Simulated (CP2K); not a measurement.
# GeF2 (SMILES [F][Ge][F]) at PBE/TZV2P-MOLOPT-PBE-GTH (core potential)

What is the vertical singlet–triplet gap of GeF2 at PBE/TZV2P-MOLOPT-PBE-GTH (core potential)? 

Program for the calculation: CP2K 2026.2.

1 further run of the same task is left out (set aside as unsound or not needed).

**1. The structure to begin with**

The species is GeF2 (3 atoms), meant as a singlet with charge 0. SMILES: `[F][Ge][F]`. The shape is that of a PBE0-D4/def2-TZVP optimisation.

Bond lengths: F1–Ge2 1.745 Å, Ge2–F3 1.745 Å. Angles: F1–Ge2–F3 97.2°.

**2. A single-point energy at PBE/TZV2P-MOLOPT-PBE-GTH (core potential)**

The input, run.inp:

```
&global
    project_name run
    run_type ENERGY
    print_level MEDIUM
&end global

&force_eval
    method QUICKSTEP
    &dft
        basis_set_file_name BASIS_MOLOPT_UZH
        potential_file_name POTENTIAL_UZH
        charge 0
        multiplicity 1
        &qs
            method GPW
            eps_default 1.0E-10
        &end qs
        &mgrid
            cutoff 400
            rel_cutoff 50
            ngrids 4
        &end mgrid
        # cluster boundary conditions
        &poisson
            periodic NONE
            poisson_solver MULTIPOLE
        &end poisson
        # self-consistent field
        &scf
            scf_guess ATOMIC
            eps_scf 1.0E-06
            max_scf 80
            added_mos 5
            &diagonalization
                algorithm STANDARD
            &end diagonalization
            &mixing
                method PULAY_MIXING
                alpha 0.2
                nbuffer 8
            &end mixing
        &end scf
        &xc
            &xc_functional PBE
            &end xc_functional
        &end xc
        # extra output
        &print
            &moments
                periodic F
                reference COM
                max_moment 1
            &end moments
            &mo ON
                energies T
                occupation_numbers T
                ndigits 6
                &each
                    qs_scf 0
                &end each
                add_last NUMERIC
            &end mo
            &hirshfeld OFF
            &end hirshfeld
        &end print
    &end dft
    # structure
    &subsys
        # vacuum box
        &cell
            abc [angstrom] 8.3 9.4 7.8
            periodic NONE
        &end cell
        &coord
            F     -0.675900    -1.101800    -0.497500
            Ge     0.637500    -0.295200     0.320200
            F      0.027600     1.332100     0.164100
        &end coord
        &topology
            &center_coordinates
            &end center_coordinates
        &end topology
        &kind F
            basis_set TZV2P-MOLOPT-PBE-GTH-q7
            potential GTH-PBE-q7
        &end kind
        &kind Ge
            basis_set TZV2P-MOLOPT-PBE-GTH-q4
            potential GTH-PBE-q4
        &end kind
    &end subsys
&end force_eval
```

The run is started by

```sh
$ OMP_NUM_THREADS=1 cp2k.psmp run.inp > run.out
```

Log, cut to the lines that bear on the results:

```text
CP2K| version string:                                       CP2K version 2026.2
[...]
 GLOBAL| Method name                                                        CP2K
[...]
 GLOBAL| Run type                                                         ENERGY
[...]
 DFT| Spin restricted Kohn-Sham (RKS) calculation                            RKS
 DFT| Multiplicity                                                             1
[...]
 DFT| Charge                                                                   0
[...]
 FUNCTIONAL| PBE:
 QS| Method:                                                                 GPW
[...]
 QS| Density cutoff [a.u.]:                                                200.0
[...]
 QS| Relative density cutoff [a.u.]:                                        25.0
[...]
                             - Atoms:                                          3
[...]
                             - Spherical basis functions:                     87
[...]
 Number of electrons:                                                         18
[...]
     1 NoMix/Diag. 0.20E+00    0.7     0.34577881       -52.2730888214 -5.23E+01
[...]
    14 Pulay/Diag. 0.20E+00    0.8     0.00000085       -52.4547466715 -5.22E-06
  *** SCF run converged in    14 steps ***
[...]
  Overlap energy of the core charge distribution:               0.00000024314026
  Self energy of the core charge distribution:               -137.05806778235080
  Core Hamiltonian energy:                                     38.10697798733104
  Hartree energy:                                              56.93928873328778
  Exchange-correlation energy:                                -10.44294585292107
  Total energy:                                               -52.45474667151278
[...]
                     Mulliken Population Analysis
 #  Atom  Element  Kind  Atomic population                           Net charge
       1     F        1          7.475488                             -0.475488
       2     Ge       2          3.048666                              0.951334
       3     F        1          7.475845                             -0.475845
 # Total charge                             18.000000                 -0.000000
[...]
  Dipole moment [Debye]
    X=  0.2063152E+01 Y= -0.8977078E+00 Z=  0.1045302E+01  Total=      2.4809538
 ENERGY| Total FORCE_EVAL ( QS ) energy [hartree]            -52.454746671512780
[...]
```

Wall time 11 s (1 thread of Arm Neoverse V1, shared host); peak memory 0.85 GiB.

**3. The triplet, same level**

The input, run.inp:

```
&GLOBAL
  PROJECT run
  RUN_TYPE ENERGY
  PRINT_LEVEL MEDIUM
&END GLOBAL
&FORCE_EVAL
  METHOD QS
  &DFT
    BASIS_SET_FILE_NAME BASIS_MOLOPT_UZH
    POTENTIAL_FILE_NAME POTENTIAL_UZH
    CHARGE 0
    MULTIPLICITY 3
    UKS T
    ! Quickstep
    &QS
      METHOD GPW
      EPS_DEFAULT 1.0E-10
    &END QS
    ! plane-wave cutoff in Ry
    &MGRID
      CUTOFF 400
      REL_CUTOFF 50
      NGRIDS 4
    &END MGRID
    ! no periodic images
    &POISSON
      PERIODIC NONE
      POISSON_SOLVER MULTIPOLE
    &END POISSON
    ! self-consistent field
    &SCF
      SCF_GUESS ATOMIC
      EPS_SCF 1.0E-06
      MAX_SCF 30
      &OT ON
        MINIMIZER DIIS
        PRECONDITIONER FULL_ALL
      &END OT
      &OUTER_SCF
        EPS_SCF 1.0E-06
        MAX_SCF 8
      &END OUTER_SCF
    &END SCF
    ! exchange and correlation
    &XC
      &XC_FUNCTIONAL PBE
      &END XC_FUNCTIONAL
    &END XC
    ! extra output
    &PRINT
      &MOMENTS
        PERIODIC F
        REFERENCE COM
        MAX_MOMENT 1
      &END MOMENTS
      &MO_CUBES
        NLUMO 3
        NHOMO -1
        WRITE_CUBE F
      &END MO_CUBES
      &HIRSHFELD OFF
      &END HIRSHFELD
    &END PRINT
  &END DFT
  ! atoms, cell and kinds
  &SUBSYS
    ! vacuum box
    &CELL
      ABC [angstrom] 8.3 9.4 7.8
      PERIODIC NONE
    &END CELL
    &COORD
      F      3.493300     3.483050     3.491150
      Ge     4.806700     4.289650     4.308850
      F      4.196800     5.916950     4.152750
    &END COORD
    &KIND F
      BASIS_SET TZV2P-MOLOPT-PBE-GTH-q7
      POTENTIAL GTH-PBE-q7
    &END KIND
    &KIND Ge
      BASIS_SET TZV2P-MOLOPT-PBE-GTH-q4
      POTENTIAL GTH-PBE-q4
    &END KIND
  &END SUBSYS
&END FORCE_EVAL
```

The run is started by

```sh
$ OMP_NUM_THREADS=1 cp2k.psmp run.inp > run.out
```

Log, cut to the lines that bear on the results:

```text
CP2K| version string:                                       CP2K version 2026.2
[...]
 GLOBAL| Method name                                                        CP2K
[...]
 GLOBAL| Run type                                                         ENERGY
[...]
 DFT| Spin unrestricted (spin-polarized) Kohn-Sham calculation               UKS
 DFT| Multiplicity                                                             3
[...]
 DFT| Charge                                                                   0
[...]
 FUNCTIONAL| PBE:
 QS| Method:                                                                 GPW
[...]
 QS| Density cutoff [a.u.]:                                                200.0
[...]
 QS| Relative density cutoff [a.u.]:                                        25.0
[...]
                             - Atoms:                                          3
[...]
                             - Spherical basis functions:                     87
[...]
 Number of electrons:                                                         10
[...]
     1 OT DIIS     0.15E+00    1.3     0.07858704       -51.0930152075 -5.11E+01
[...]
    27 OT DIIS     0.15E+00    1.2     0.00000071       -52.3201687303 -7.74E-10
  *** SCF run converged in    27 steps ***
[...]
  Overlap energy of the core charge distribution:               0.00000024314026
  Self energy of the core charge distribution:               -137.05806778235080
  Core Hamiltonian energy:                                     38.09720488540986
  Hartree energy:                                              57.07496446056752
  Exchange-correlation energy:                                -10.43427053711312
  Total energy:                                               -52.32016873034626
[...]
                     Mulliken Population Analysis
 #  Atom  Element  Kind  Atomic population (alpha,beta) Net charge  Spin moment
       1     F        1         3.804267     3.618989    -0.423256     0.185277
       2     Ge       2         2.391125     0.761404     0.847471     1.629720
       3     F        1         3.804609     3.619606    -0.424215     0.185002
 # Total charge and spin       10.000000     8.000000    -0.000000     2.000000
[...]
  Dipole moment [Debye]
    X=  0.1963095E+01 Y= -0.8571851E+00 Z=  0.9953746E+00  Total=      2.3620498
[...]
 HOMO - LUMO gap [eV] :    2.456095
 ENERGY| Total FORCE_EVAL ( QS ) energy [hartree]            -52.320168730346261
[...]
```

It took 39 s on 1 thread of Arm Neoverse V1, shared host; peak memory 0.67 GiB.

**4. What came out**

Level: PBE/TZV2P-MOLOPT-PBE-GTH (core potential).

```
                                        quantity         value
                           singlet: total energy  -52.45475 Eh
                          singlet: dipole moment        2.48 D
                            singlet: HOMO energy      -7.78 eV
                            singlet: LUMO energy      -3.34 eV
                          singlet: HOMO–LUMO gap       4.44 eV
                           triplet: total energy  -52.32017 Eh
                          triplet: dipole moment        2.36 D
     triplet: HOMO energy (highest over α and β)      -4.30 eV
                                   triplet: ⟨S²⟩         2.003
vertical energy of the triplet above the singlet      3.662 eV
```

At this shape the triplet lies 3.66 eV (353 kJ/mol) above the singlet.
